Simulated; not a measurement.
Debugging a single point in a Gaussian basis of FH7OSi3, SMILES F[SiH]([SiH3])O[SiH3] (the DFT code, driven from Python).

`energy.py`
```python
# -*- coding: utf-8 -*-
"""Single point of FH7OSi3."""

import warnings

import dft as az
import numpy as np

GEOMETRY = """
F    -1.62780   -1.50120   -0.66570
Si   -1.27590   -0.04710   -0.03210
Si   -0.29270    1.31650   -1.63280
O    -0.19760   -0.33050    1.25160
Si    1.16810   -1.10650    1.53940
H    -2.51030    0.62200    0.47100
H     0.15430    2.62520   -1.01550
H    -1.13450    1.60650   -2.77030
H     0.98230    0.69620   -2.10850
H     1.54180   -0.89570    3.00060
H     2.19990   -0.50120    0.71140
H     1.06930   -2.53950    1.28490
"""


def main():
    warnings.simplefilter("ignore", az.DeckWarning)

    system = az.Crystal.molecule()
    for line in GEOMETRY.strip().splitlines():
        symbol, *xyz = line.split()
        system = system.atom(symbol, [float(v) for v in xyz])

    setup = system.calculation()
    setup = setup.basis(gaussian="def2-TZVP")
    setup = setup.functional("b3lyp", dispersion="d3bj")
    setup = setup.charge(0.5)
    setup = setup.forces()
    data = setup.session().plan(threads=1).execute().report

    print(f"E = {data['free_energy_ev']:.6f} eV = {data['free_energy_ev'] / 27.211386246:.7f} Ha")
    print("converged:", data["converged"], " doubts:", data["published_state_doubts"] or "none")

    field = data["mean_field"]
    print("<S^2> =", round(abs(field["state"]["spin_squared"]), 4), " relativity:", field["relativity"])
    print("passes:", field["passes"])
    if "symmetry" in field:
        print("occupied orbitals by irrep:", field["symmetry"]["occupied"])

    symbols = [site.symbol for site in system.cartesian_sites]
    print("forces (eV/A)")
    for symbol, f in zip(symbols, data["forces_ev_ang"]):
        print(f"  {symbol:2s} {f[0]:9.4f} {f[1]:9.4f} {f[2]:9.4f}")

    charges = data["charge_distribution"]
    print("dipole moment", round(4.803205 * float(np.linalg.norm(charges["dipole_moment_e_ang"])), 3), "D")
    print("Mulliken:", [(s, round(q, 3)) for s, q in zip(symbols, charges["mulliken_charges_e"])])


if __name__ == "__main__":
    main()
```

```console
$ python energy.py
Traceback (most recent call last):
  File "energy.py", line 60, in <module>
    main()
    ~~~~^^
  File "energy.py", line 38, in main
    data = setup.session().plan(threads=1).execute().report
           ~~~~~~~~~~~~~^^
  ...
dft.RefusalError: invalid value for `total_charge`: a molecule in open space takes a whole number
```
(Library frames cut from the traceback.)

What is wrong, and how is it mended?

The fault: a molecule's charge must be whole. Mended:

```diff
--- before
+++ after
@@ -35,3 +35,2 @@
     setup = setup.functional("b3lyp", dispersion="d3bj")
-    setup = setup.charge(0.5)
     setup = setup.forces()
```

The mended script runs so:

```console
$ python energy.py
E = -28519.881234 eV = -1048.0863039 Ha
converged: True  doubts: none
<S^2> = 0.0  relativity: none
passes: {'evaluations': 14, 'products': 12}
occupied orbitals by irrep: [{'A': 33}, {'A': 33}]
forces (eV/A)
  F     0.0003    0.6421    0.2611
  Si    0.7641   -0.5397    1.1516
  Si    1.3989    0.3672    0.3904
  O    -2.8587    1.0331   -1.6884
  Si    1.4197   -0.2558    1.4383
  H     0.1695   -0.4241    0.1369
  H    -0.3466   -0.4141   -0.0705
  H    -0.5241    0.0656   -0.4968
  H    -0.2360   -0.0397   -0.0137
  H    -0.1976   -0.1181   -0.6497
  H     0.4757    0.0642   -0.3237
  H    -0.0651   -0.3805   -0.1354
dipole moment 1.019 D
Mulliken: [('F', -0.326), ('Si', 0.633), ('Si', 0.078), ('O', -0.384), ('Si', 0.357), ('H', -0.058), ('H', -0.038), ('H', -0.034), ('H', -0.036), ('H', -0.066), ('H', -0.069), ('H', -0.057)]
```

Notes:
- Total energies depend on the basis set; only differences at equal settings carry meaning.
- The geometry is a force-field or estimated start, not a minimum of this method, and the basis set is short of its limit.
- b3lyp holds the VWN-RPA fit, as in Gaussian; the form of ORCA and Turbomole is b3lyp5.
- The whole script took 14 s on 1 thread of Arm Neoverse V1 (shared host), peak memory 0.64 GiB.

(A comment or docstring line of the script was reworded after the run, the code is as it ran; lines on the test bed's own set-up are left out of the output.)
